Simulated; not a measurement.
**BaSr2: a trial structure relaxed**

Aim: relax BaSr2 from this start, MoSi2 (C11b) type (I4/mmm, No. 139), and see where it ends.

Method: DFT PBE, scalar-relativistic, plane waves, PAW.

**1. The structure to begin with**

Symmetry: I4/mmm, No. 139, tetragonal system. Conventional cell: a = 4.324 Å, b = 4.324 Å, c = 10.608 Å, α = 90.00°, β = 90.00°, γ = 90.00°. Ba (site symmetry 4/mmm) is surrounded by 10 Sr at 3.52 to 3.55 Å. Sr (site symmetry 4mm) has 5 Sr at 3.50 to 3.55 Å and 5 Ba at 3.52 to 3.55 Å as nearest neighbours.

As a file:

```cif
data_structure
_symmetry_space_group_name_H-M 'I4/mmm'
_symmetry_Int_Tables_number 139
_cell_length_a 4.3243
_cell_length_b 4.3243
_cell_length_c 10.6081
_cell_angle_alpha 90.000
_cell_angle_beta 90.000
_cell_angle_gamma 90.000
_cell_volume 198.37
loop_
_atom_site_label
_atom_site_type_symbol
_atom_site_symmetry_multiplicity
_atom_site_Wyckoff_symbol
_atom_site_fract_x
_atom_site_fract_y
_atom_site_fract_z
_atom_site_occupancy
Ba1 Ba 2 a 0.00000 0.00000 0.00000 1
Sr1 Sr 4 e 0.50000 0.50000 0.16500 1
```

**2. Quick check of gap, pressure and forces**

input.yaml reads:

```yaml
crystal:
  lattice:
    - [-2.1621629916, 2.1621629916, 5.3040560887]
    - [2.1621629916, -2.1621629916, 5.3040560887]
    - [2.1621629916, 2.1621629916, -5.3040560887]
  atoms:
    - { symbol: Ba, position: [0.0, 0.0, 0.0] }
    - { symbol: Sr, position: [0.665, 0.665, 0.0] }
    - { symbol: Sr, position: [0.335, 0.335, 0.0] }
basis:
  ecutwfc: 420
kpoints:
  mp_grid: { grid: [6, 6, 6] }
hamiltonian:
  xc: pbe
scf:
  occupations: { method: gaussian, width: 0.1 }
  lower_state_search: "off"
output:
  forces: true
  stress: true
  eigenvalues: true
```

On the command line:

```console
$ dft run input.yaml --threads 1 --pin off --max-ram 2560MiB --backend cpu --events-out ev --progress --plain --runs-dir out
```

The log of the run, shortened:

```text
Warning: RAYON_NUM_THREADS=1 ignored (pool sized by the plan → 1); use --threads N
[...]
Pseudopotentials: kind: paw
Pseudopotential: Ba, paw, valence charge 10, recommended cutoff 420 eV (normal), Ba.paw
Pseudopotential: Sr, paw, valence charge 10, recommended cutoff 420 eV (normal), Sr.paw
Functional definition: PBE
[...]
Crystal: 3 atoms, lattice volume = 99.185 Å³
Basis set: ecut = 420 eV, 1905 PW (Γ), FFT grids on a1+a3, a2+a3, a3, exchange–correlation on 60×60×90 points (8 copies of the dense FFT grid, shifted against one another)
Bands: 19, of which v1, the nominal top of the filled ones, is band 15 counted from 1 (14 counted from 0)
Symmetry: 16 space group operations
Space group: I4/mmm (ITA 139), of the structure as read, at distance tolerance 4.6e-5 Å
k-points: 30 of 216
[...]
SCF iter   1: F=—  HF=-13035.778396 eV  |F-HF|=—  |Δ(HF+E_count)|=         —  Δρ=3.71e-3  dr2=3.09e-2  ethr=1.77e-3  ⟨swp⟩=7.5  Hψ=3354  notcnv=0
[...]
SCF iter   6: F=-13035.773465 eV  HF=-13035.773465 eV  |F-HF|=2.81e-8  |Δ(HF+E_count)|=   1.54e-8  Δρ=6.89e-6  dr2=7.18e-8  ethr=3.33e-10  ⟨swp⟩=8.6  Hψ=3359  notcnv=0
[...]
SCF converged after 6 iterations
Free energy (F): -13035.773465 eV
[...]
E sigma→0 (E₀):  -13035.767824 eV
Entropy (-TS):   -0.011282 eV (-3.761 meV/atom)
Fermi energy:    10.472608 eV
[...]
--- Forces (eV/Å), atoms counted from 1 ---
  atom   1  Ba     0.00000000     0.00000000     0.00000000
  atom   2  Sr     0.00000000    -0.00000000     0.13302733
  atom   3  Sr    -0.00000000     0.00000000    -0.13302733
[...]
--- Stress (GPa, compression-positive) ---
       11.537731       0.000000       0.000000
        0.000000      11.537731      -0.000000
        0.000000      -0.000000      16.107549
  P = ⅓ Tr σ = 13.0610 GPa (130.610 kbar)
--- Band table (eV; the first three rows and the last of 30) ---
  k-point 0: bands = ["-25.2573", "-25.1217", "-17.6134", "-7.6690", "-7.4076", "-7.4076", "-7.1743", "-7.1192", "-7.1192", "-3.0387", "-2.7739", "-2.7739", "6.9131", "9.7994", "10.2509", "10.6160", "11.8385", "12.0554", "12.8843"]
[...]
```

Run time: 3.9 s. Hardware: 1 thread of Intel Xeon Platinum 8488C (Sapphire Rapids), shared host; peak memory 0.4 GiB.

From the probe: pressure 13.1 GPa, largest force 0.13 eV/Å, gap on this mesh none (metal). Stress or forces are large, so a loose relaxation on a coarse mesh comes first.

**3. A loose first relaxation**

input.yaml: that of step 2 with these lines changed.

```diff
@@ -22 +22,6 @@
   eigenvalues: true
+relax:
+  adjacent_minimum: "off"
+  f_tol: 0.04
+  max_steps: 70
+  cell: { stress_tol: 0.4 }
```

On the command line:

```console
$ dft run input.yaml --threads 1 --pin off --max-ram 2560MiB --backend cpu --events-out ev --progress --plain --runs-dir out
```

The log of the run:

```text
Warning: RAYON_NUM_THREADS=1 ignored (pool sized by the plan → 1); use --threads N
basis.fft_grid_basis auto: the FFT boxes are laid along the combinations [[1, 0, 1], [0, 1, 1], [0, 0, 1]] of the cell's own vectors, 4.324, 4.324 and 6.122 Å long. The dense box has 30×30×45 points. Along the cell's own vectors, as sized, it would have 45×45×45, 2.25 times as many. Of the 16 symmetry operations that the crystal satisfies within crystal.symmetry.tolerance (time reversal apart; of a slab, those that keep its plane) the dense box along the cell's own vectors carries 16, and the one as laid loses 12 of those. basis.fft_grid_basis: typed keeps the cell's own vectors: state it where this run's energies or levels are differenced outside the engine with another run's, or held beside a run that keeps those vectors.
Engine: dft, x86_64-unknown-linux-gnu
[... 4 set-up lines as earlier in the session ...]
  parameter kappa = 0.804
  parameter beta = 0.06672455060314922
  exchange = pbe_x(kappa = kappa, mu = beta*pi^2/3)
  correlation = pbe_c(beta = beta)
Crystal: 3 atoms, lattice volume = 99.185 Å³
Basis set: ecut = 420 eV, 1905 PW (Γ), FFT grids on a1+a3, a2+a3, a3, exchange–correlation on 60×60×90 points (8 copies of the dense FFT grid, shifted against one another)
Bands: 19, of which v1, the nominal top of the filled ones, is band 15 counted from 1 (14 counted from 0)
[... 2 set-up lines as earlier in the session ...]
k-points: 30 of 216
Non-local potential: Ba, projectors of the file, l = 0: 3, l = 1: 2, l = 2: 2, l = 3: 2
Non-local potential: Sr, projectors of the file, l = 0: 3, l = 1: 2, l = 2: 2
PAW form: soft (Blöchl's): semilocal exchange-correlation on the pseudo side does not see the compensation charge
PAW one-centre angular grid: Ba, 194 points (default); XC on 64 Gauss nodes
PAW one-centre angular grid: Sr, 110 points (default); XC on 64 Gauss nodes
Initial density: superposition of atomic densities (neutral atoms: chi_scale 0, normalization atom), corrected by the library's trained network
Initial wavefunctions: pseudopotential atomic-orbital guess
Functional: x = pbe(κ = 0.804, μ = 0.2195149727645171), c = pbe(β = 0.06672455060314922)
SCF iter   1: F=—  HF=-13035.778396 eV  |F-HF|=—  |Δ(HF+E_count)|=         —  Δρ=3.71e-3  dr2=3.09e-2  ethr=1.77e-3  ⟨swp⟩=7.5  Hψ=3354  notcnv=0
preconditioner: auto → Kerker (q_TF=auto, 2.235 Å⁻¹)  [metal: Δε(μ)=0.102 eV  Ē_g=13.520 eV  σ=0.100 eV  W_gap=0.44  n_scr=14 (ndim 8)  ℏωp=18.3 eV  f_vac=0.000  D(μ)=2.29/eV (n_scr^D=10)]
SCF iter   2: F=—  HF=-13035.775338 eV  |F-HF|=—  |Δ(HF+E_count)|=   3.06e-3  Δρ=2.36e-3  dr2=1.21e-2  ethr=1.03e-4  ⟨swp⟩=2.2  Hψ=1086  notcnv=0
SCF iter   3: F=—  HF=-13035.773511 eV  |F-HF|=—  |Δ(HF+E_count)|=   1.83e-3  Δρ=4.70e-4  dr2=4.05e-4  ethr=4.02e-5  ⟨swp⟩=2.0  Hψ=655  notcnv=0
SCF iter   4: F=—  HF=-13035.773460 eV  |F-HF|=—  |Δ(HF+E_count)|=   5.06e-5  Δρ=1.47e-4  dr2=1.72e-5  ethr=1.35e-6  ⟨swp⟩=2.7  Hψ=913  notcnv=0
SCF iter   5: F=—  HF=-13035.773465 eV  |F-HF|=—  |Δ(HF+E_count)|=   4.47e-6  Δρ=2.46e-5  dr2=7.49e-7  ethr=5.73e-8  ⟨swp⟩=2.3  Hψ=941  notcnv=0
SCF iter   6: F=-13035.773465 eV  HF=-13035.773465 eV  |F-HF|=2.81e-8  |Δ(HF+E_count)|=   1.54e-8  Δρ=6.88e-6  dr2=7.18e-8  ethr=3.33e-10  ⟨swp⟩=8.5  Hψ=3356  notcnv=0
SCF 1 converged in 6 iterations: F = -13035.773465 eV  dr2 = 7.18e-8
relax step   1: F+E_penalty+E_count = -13035.77346455 eV  Δ(F+E_penalty+E_count) = +0.000e0 eV  max|allowed force component| = 1.330e-1 eV/Å  Δτ_max = 0.0000 Å  P = +13.061 GPa  Ω = 99.185 Å³  (6 SCF iters, dr2 threshold 1.00e-7 eV, accepted)
Crystal: 3 atoms, lattice volume = 111.250 Å³
Basis set: ecut = 420 eV, 2179 PW (Γ), FFT grids on a1+a3, a2+a3, a3, exchange–correlation on 60×60×90 points (8 copies of the dense FFT grid, shifted against one another)
Initial density: handed on by an earlier stage of this run
Initial wavefunctions: those handed on with the density
iter 1 solved again at ethr=8.13e-5 eV; its pass at ethr=3.10e-3 eV (dr2=2.44e-2 eV) is discarded
SCF iter   1: F=—  HF=-13036.620904 eV  |F-HF|=—  |Δ(HF+E_count)|=         —  Δρ=4.20e-3  dr2=2.70e-2  ethr=8.13e-5  ⟨swp⟩=2.3  Hψ=4343  notcnv=0
preconditioner: auto → Kerker (q_TF=auto, 2.193 Å⁻¹)  [metal: Δε(μ)=0.019 eV  Ē_g=1.902 eV  σ=0.100 eV  W_gap=0.11  n_scr=14 (ndim 8)  ℏωp=8.6 eV  f_vac=0.000  D(μ)=3.41/eV (n_scr^D=32)]
SCF iter   2: F=—  HF=-13036.614279 eV  |F-HF|=—  |Δ(HF+E_count)|=   6.62e-3  Δρ=2.35e-3  dr2=9.79e-3  ethr=8.13e-5  ⟨swp⟩=1.9  Hψ=789  notcnv=0
SCF iter   3: F=—  HF=-13036.610525 eV  |F-HF|=—  |Δ(HF+E_count)|=   3.75e-3  Δρ=4.24e-4  dr2=1.99e-4  ethr=3.26e-5  ⟨swp⟩=2.4  Hψ=992  notcnv=0
SCF iter   4: F=—  HF=-13036.610520 eV  |F-HF|=—  |Δ(HF+E_count)|=   5.72e-6  Δρ=7.77e-5  dr2=1.08e-5  ethr=6.64e-7  ⟨swp⟩=2.7  Hψ=1027  notcnv=0
SCF iter   5: F=—  HF=-13036.610521 eV  |F-HF|=—  |Δ(HF+E_count)|=   1.27e-6  Δρ=2.01e-5  dr2=5.42e-7  ethr=3.60e-8  ⟨swp⟩=2.6  Hψ=1025  notcnv=0
SCF iter   6: F=-13036.610521 eV  HF=-13036.610521 eV  |F-HF|=1.57e-9  |Δ(HF+E_count)|=   6.03e-9  Δρ=2.92e-6  dr2=1.28e-8  ethr=1.00e-9  ⟨swp⟩=9.1  Hψ=3919  notcnv=0
SCF 2 converged in 6 iterations: F = -13036.610521 eV  dr2 = 1.28e-8
relax step   2: F+E_penalty+E_count = -13036.61052100 eV  Δ(F+E_penalty+E_count) = -8.371e-1 eV  max|allowed force component| = 7.706e-2 eV/Å  Δτ_max = 0.0116 Å  P = +8.772 GPa  Ω = 111.250 Å³  energy of the carried Pulay correction = -2.352e-4 eV  (6 SCF iters, dr2 threshold 3.00e-7 eV, accepted)
Crystal: 3 atoms, lattice volume = 124.305 Å³
Basis set: ecut = 420 eV, 2403 PW (Γ), FFT grids on a1+a3, a2+a3, a3, exchange–correlation on 60×60×90 points (8 copies of the dense FFT grid, shifted against one another)
iter 1 solved again at ethr=4.81e-5 eV; its pass at ethr=3.10e-3 eV (dr2=1.44e-2 eV) is discarded
SCF iter   1: F=—  HF=-13037.216081 eV  |F-HF|=—  |Δ(HF+E_count)|=         —  Δρ=3.18e-3  dr2=1.60e-2  ethr=4.81e-5  ⟨swp⟩=2.3  Hψ=4770  notcnv=0
preconditioner: auto → Kerker (q_TF=auto, 2.153 Å⁻¹)  [metal: Δε(μ)=0.017 eV  Ē_g=1.883 eV  σ=0.100 eV  W_gap=0.10  n_scr=22 (ndim 8)  ℏωp=8.2 eV  f_vac=0.000  D(μ)=3.95/eV (n_scr^D=32)]
SCF iter   2: F=—  HF=-13037.212846 eV  |F-HF|=—  |Δ(HF+E_count)|=   3.23e-3  Δρ=1.87e-3  dr2=6.39e-3  ethr=4.81e-5  ⟨swp⟩=1.0  Hψ=570  notcnv=0
SCF iter   3: F=—  HF=-13037.211120 eV  |F-HF|=—  |Δ(HF+E_count)|=   1.73e-3  Δρ=4.80e-4  dr2=2.03e-4  ethr=2.13e-5  ⟨swp⟩=2.1  Hψ=974  notcnv=0
SCF iter   4: F=—  HF=-13037.211109 eV  |F-HF|=—  |Δ(HF+E_count)|=   1.11e-5  Δρ=2.37e-4  dr2=8.67e-5  ethr=6.78e-7  ⟨swp⟩=3.2  Hψ=1254  notcnv=0
SCF iter   5: F=—  HF=-13037.211081 eV  |F-HF|=—  |Δ(HF+E_count)|=   2.80e-5  Δρ=5.88e-5  dr2=6.08e-6  ethr=2.89e-7  ⟨swp⟩=2.8  Hψ=1054  notcnv=0
SCF iter   6: F=-13037.211079 eV  HF=-13037.211079 eV  |F-HF|=1.84e-8  |Δ(HF+E_count)|=   1.85e-6  Δρ=6.10e-6  dr2=7.50e-8  ethr=1.00e-9  ⟨swp⟩=8.2  Hψ=4635  notcnv=0
SCF 3 converged in 6 iterations: F = -13037.211079 eV  dr2 = 7.50e-8
relax step   3: F+E_penalty+E_count = -13037.21107901 eV  Δ(F+E_penalty+E_count) = -6.006e-1 eV  max|allowed force component| = 3.046e-2 eV/Å  Δτ_max = 0.0091 Å  P = +5.696 GPa  Ω = 124.305 Å³  energy of the carried Pulay correction = -4.613e-4 eV  (6 SCF iters, dr2 threshold 3.00e-7 eV, accepted)
[... from here on, the SCF cycles and remarks between the steps are left out ...]
relax step   4: F+E_penalty+E_count = -13037.60345379 eV  Δ(F+E_penalty+E_count) = -3.924e-1 eV  max|allowed force component| = 2.126e-2 eV/Å  Δτ_max = 0.0031 Å  P = +3.342 GPa  Ω = 137.873 Å³  energy of the carried Pulay correction = -6.703e-4 eV  (6 SCF iters, dr2 threshold 3.00e-7 eV, accepted)
relax step   5: F+E_penalty+E_count = -13037.82098111 eV  Δ(F+E_penalty+E_count) = -2.175e-1 eV  max|allowed force component| = 1.839e-2 eV/Å  Δτ_max = 0.0050 Å  P = +1.623 GPa  Ω = 151.271 Å³  energy of the carried Pulay correction = -8.551e-4 eV  (6 SCF iters, dr2 threshold 3.00e-7 eV, accepted)
relax step   6: F+E_penalty+E_count = -13037.90823387 eV  Δ(F+E_penalty+E_count) = -8.725e-2 eV  max|allowed force component| = 9.451e-3 eV/Å  Δτ_max = 0.0090 Å  P = +0.385 GPa  Ω = 163.903 Å³  energy of the carried Pulay correction = -1.013e-3 eV  (5 SCF iters, dr2 threshold 3.00e-7 eV, accepted)
relax step   7: F+E_penalty+E_count = -13037.91671825 eV  Δ(F+E_penalty+E_count) = -8.484e-3 eV  max|allowed force component| = 5.041e-3 eV/Å  Δτ_max = 0.0051 Å  P = +0.000 GPa  Ω = 168.420 Å³  energy of the carried Pulay correction = -1.066e-3 eV  (5 SCF iters, dr2 threshold 3.00e-7 eV, accepted)
relax step   8: F+E_penalty+E_count = -13037.94581787 eV  Δ(F+E_penalty+E_count) = -2.910e-2 eV  max|allowed force component| = 5.018e-3 eV/Å  Δτ_max = 0.0000 Å  P = +0.238 GPa  Ω = 168.420 Å³  stress off target by 5.81e-1 GPa  SCF on the basis re-selected at this cell (its energy is not comparable with the rows above)  (5 SCF iters)
relax step   9: F+E_penalty+E_count = -13037.95771270 eV  Δ(F+E_penalty+E_count) = -1.189e-2 eV  max|allowed force component| = 2.349e-2 eV/Å  Δτ_max = 0.0163 Å  P = +0.159 GPa  Ω = 169.488 Å³  energy of the carried Pulay correction = -1.392e-5 eV  (5 SCF iters, dr2 threshold 3.00e-7 eV, accepted)
relax step  10: F+E_penalty+E_count = -13037.96598161 eV  Δ(F+E_penalty+E_count) = -8.269e-3 eV  max|allowed force component| = 4.329e-2 eV/Å  Δτ_max = 0.0184 Å  P = +0.010 GPa  Ω = 171.446 Å³  energy of the carried Pulay correction = -4.001e-5 eV  (7 SCF iters, accepted)
relax step  11: F+E_penalty+E_count = -13037.96876948 eV  Δ(F+E_penalty+E_count) = -2.788e-3 eV  max|allowed force component| = 3.803e-3 eV/Å  Δτ_max = 0.0204 Å  P = +0.001 GPa  Ω = 171.682 Å³  energy of the carried Pulay correction = -4.403e-5 eV  (5 SCF iters, dr2 threshold 1.17e-7 eV, accepted)
relax step  12: F+E_penalty+E_count = -13037.96930524 eV  Δ(F+E_penalty+E_count) = -5.358e-4 eV  max|allowed force component| = 3.697e-3 eV/Å  Δτ_max = 0.0015 Å  P = +0.001 GPa  Ω = 171.708 Å³  energy of the carried Pulay correction = -4.511e-5 eV  (6 SCF iters, accepted)
Basis set: ecut = 420 eV, 3317 PW (Γ), FFT grids on a1+a3, a2+a3, a3, exchange–correlation on 72×72×120 points (8 copies of the dense FFT grid, shifted against one another)
iter 1 solved again at ethr=3.87e-7 eV; its pass at ethr=3.10e-3 eV (dr2=1.16e-4 eV) is discarded
SCF iter   1: F=—  HF=-13037.969451 eV  |F-HF|=—  |Δ(HF+E_count)|=         —  Δρ=3.91e-5  dr2=3.40e-7  ethr=3.87e-7  ⟨swp⟩=4.3  Hψ=5547  notcnv=0
preconditioner: auto → Kerker (q_TF=auto, 2.040 Å⁻¹)  [metal: Δε(μ)=0.017 eV  Ē_g=1.807 eV  σ=0.100 eV  W_gap=0.10  n_scr=32 (ndim 8)  ℏωp=6.9 eV  f_vac=0.000  D(μ)=3.90/eV (n_scr^D=24)]
SCF iter   2: F=—  HF=-13037.969475 eV  |F-HF|=—  |Δ(HF+E_count)|=   2.39e-5  Δρ=2.04e-5  dr2=8.57e-8  ethr=1.13e-9  ⟨swp⟩=3.1  Hψ=1272  notcnv=0
SCF iter   3: F=-13037.969475 eV  HF=-13037.969475 eV  |F-HF|=2.00e-9  |Δ(HF+E_count)|=   4.36e-7  Δρ=1.29e-6  dr2=7.76e-10  ethr=6.40e-12  ⟨swp⟩=5.9  Hψ=3455  notcnv=0
SCF 13 converged in 3 iterations: F = -13037.969475 eV  dr2 = 7.76e-10
relax step  13: F+E_penalty+E_count = -13037.96947512 eV  Δ(F+E_penalty+E_count) = -1.699e-4 eV  max|allowed force component| = 3.761e-3 eV/Å  Δτ_max = 0.0000 Å  P = +0.002 GPa  Ω = 171.708 Å³  stress off target by 1.88e-2 GPa  SCF on the basis re-selected at this cell (its energy is not comparable with the rows above)  (3 SCF iters)
basis re-selected at this cell: Δ(F+E_penalty+E_count) = -1.699e-4 eV, ΔP = +0.001 GPa vs the last step (what re-selecting the basis moved, of the pressure what is left beyond the Pulay correction that the steps carried, after the strain that the cell walked since its last selection, with what the two solves' SCF thresholds leave and, on support functions, any second-order correction that the steps lacked; it is no measure of the basis error at this ecutwfc). The dense FFT grid was sized anew with the basis: this SCF ran on 36×36×60 points, the steps before it on 36×36×54, so part of this shift can come from that change (see relax.cell in the input reference). This SCF's stress stands 1.88e-2 GPa from its target on what of the cell is left free (relax.cell.stress_tol is 4.00e-1 GPa) and its largest allowed force component is 3.76e-3 eV/Å (relax.f_tol is 4.00e-2 eV/Å): within both
SCF converged after 3 iterations
Free energy (F): -13037.969475 eV
Harris-Foulkes:  -13037.969475 eV  (|F-HF|=2.00e-9)
Internal energy: -13037.949953 eV  (E = F + TS)
E sigma→0 (E₀):  -13037.959714 eV
Entropy (-TS):   -0.019523 eV (-6.508 meV/atom)
Fermi energy:    5.373092 eV
--- Per-component energies (eV) ---
  E_band       = -354.699746
  E_kinetic    = 649.394285
  E_local      = -1917.653397  (includes V_loc(G=0)·N_el)
  E_nonlocal   = 462.764385
  E_hartree    = 510.071667
  E_xc         = -509.051738
  E_vxc        = -452.199517  (∫ρ·V_xc dr)
  E_paw        = -10615.250657  (= ΣΔE_a)
  E_vpaw       = -117.148758  (= ΣTr[D̂ρ^β])
  E_aug_tail   = -0.000004  (compensation charges beyond the density's cutoff)
  E_ewald      = -1618.224493
  E_smearing   = -0.019523  (= −TS)
  E_closure    = 0.000000  (closes the sum)
  Σ components = -13037.969475   (vs F -13037.969475, Δ=0.00e0)
--- Forces (eV/Å), atoms counted from 1 ---
  atom   1  Ba    -0.00000000     0.00000000    -0.00000000
  atom   2  Sr     0.00000000     0.00000000    -0.00376102
  atom   3  Sr    -0.00000000    -0.00000000     0.00376102
  max |Σ_I F_I| component: 3.40e-29 eV/Å
--- Stress (GPa, compression-positive) ---
       -0.007001       0.000000      -0.000000
        0.000000      -0.007001      -0.000000
       -0.000000       0.000000       0.018774
  P = ⅓ Tr σ = 0.0016 GPa (0.016 kbar)
--- Band table (eV; the first three rows and the last of 30) ---
  k-point 0: bands = ["-31.1730", "-31.1586", "-23.3841", "-13.1941", "-13.1763", "-13.1763", "-13.1179", "-13.1017", "-13.1017", "-8.5853", "-8.5204", "-8.5204", "2.0422", "4.6295", "4.9841", "5.6074", "5.8231", "7.4779", "7.4779"]
  k-point 1: bands = ["-31.1708", "-31.1599", "-23.3817", "-13.1993", "-13.1866", "-13.1794", "-13.1162", "-13.1061", "-13.1048", "-8.5783", "-8.5501", "-8.5477", "2.5205", "4.9850", "5.1502", "5.6538", "5.7227", "6.5281", "6.7109"]
  k-point 2: bands = ["-31.1665", "-31.1627", "-23.3768", "-13.2102", "-13.2071", "-13.1658", "-13.1444", "-13.1110", "-13.1017", "-8.6035", "-8.6016", "-8.5669", "3.6710", "5.3558", "5.4857", "5.4937", "5.8749", "5.8863", "6.0198"]
  k-point 29: bands = ["-31.1728", "-31.1588", "-23.3842", "-13.1859", "-13.1776", "-13.1776", "-13.1253", "-13.1004", "-13.1004", "-8.5890", "-8.5202", "-8.5202", "2.8096", "3.1146", "5.0932", "5.1216", "7.2034", "7.2034", "7.2221"]
--- Relaxed structure (11 steps of the walk, 11 accepted, 2 SCFs on fresh bases) ---
  F+E_penalty+E_count = -13037.96947512 eV   max|allowed force component| = 3.761e-3 eV/Å   (the final SCF, on the basis selected at the relaxed cell)
  cell:  # Å, volume = 171.7080 Å³
    - [-2.4124455320599014, 2.4124455320599014, 7.375906686937032]
    - [2.4124455320599014, -2.4124455320599014, 7.375906686937032]
    - [2.4124455320599014, 2.4124455320599014, -7.375906686937032]
  atoms:
    - { symbol: Ba, position: [-2.180373468866013e-19, -2.180373468866014e-19, -7.869383095911436e-35] }
    - { symbol: Sr, position: [0.6709050797218263, 0.6709050797218263, 2.4459209469438163e-34] }
    - { symbol: Sr, position: [0.3290949202781738, 0.3290949202781738, 1.349679987521905e-34] }
```

Wall time 58 s (1 thread of Intel Xeon Platinum 8488C (Sapphire Rapids), shared host); peak memory 0.48 GiB.

Step by step:

| step | E - E(step 1) (eV/cell) | largest force component (eV/Å) | pressure (GPa) | volume (Å³) |
| --- | --- | --- | --- | --- |
| 1 | 0.0000 | 0.1330 | 13.06 | 99.18 |
| 2 | -0.8371 | 0.0771 | 8.77 | 111.25 |
| 3 | -1.4376 | 0.0305 | 5.70 | 124.30 |
| 4 | -1.8300 | 0.0213 | 3.34 | 137.87 |
| 5 | -2.0475 | 0.0184 | 1.62 | 151.27 |
| 6 | -2.1348 | 0.0095 | 0.38 | 163.90 |
| 7 | -2.1433 | 0.0050 | 0.00 | 168.42 |
| 8 | -2.1724 | 0.0050 | 0.24 | 168.42 |
| 9 | -2.1842 | 0.0235 | 0.16 | 169.49 |
| 10 | -2.1925 | 0.0433 | 0.01 | 171.45 |
| 11 | -2.1953 | 0.0038 | 0.00 | 171.68 |
| 12 | -2.1958 | 0.0037 | 0.00 | 171.71 |
| 13 | -2.1960 | 0.0038 | 0.00 | 171.71 |

Step 1 is the start. Steps 8, 13 each repeat the geometry before them on a plane-wave basis chosen anew, so the energy can jump there without any move.

Lengths and angles in the start's conventional setting:

|  | before | after | change |
| --- | --- | --- | --- |
| a (Å) | 4.324 | 4.825 | +11.6 % |
| b (Å) | 4.324 | 4.825 | +11.6 % |
| c (Å) | 10.608 | 14.752 | +39.1 % |
| volume (Å³/atom) | 33.06 | 57.24 | +73.1 % |
| shortest distance (Å) | 3.501 | 4.133 | +18.1 % |
| space group (0.01 Å) | I4/mmm | I4/mmm | same |

The run keeps the 16 symmetry operations of the start, so it could not have lowered the symmetry.

(Continued in part 2 of 2.)
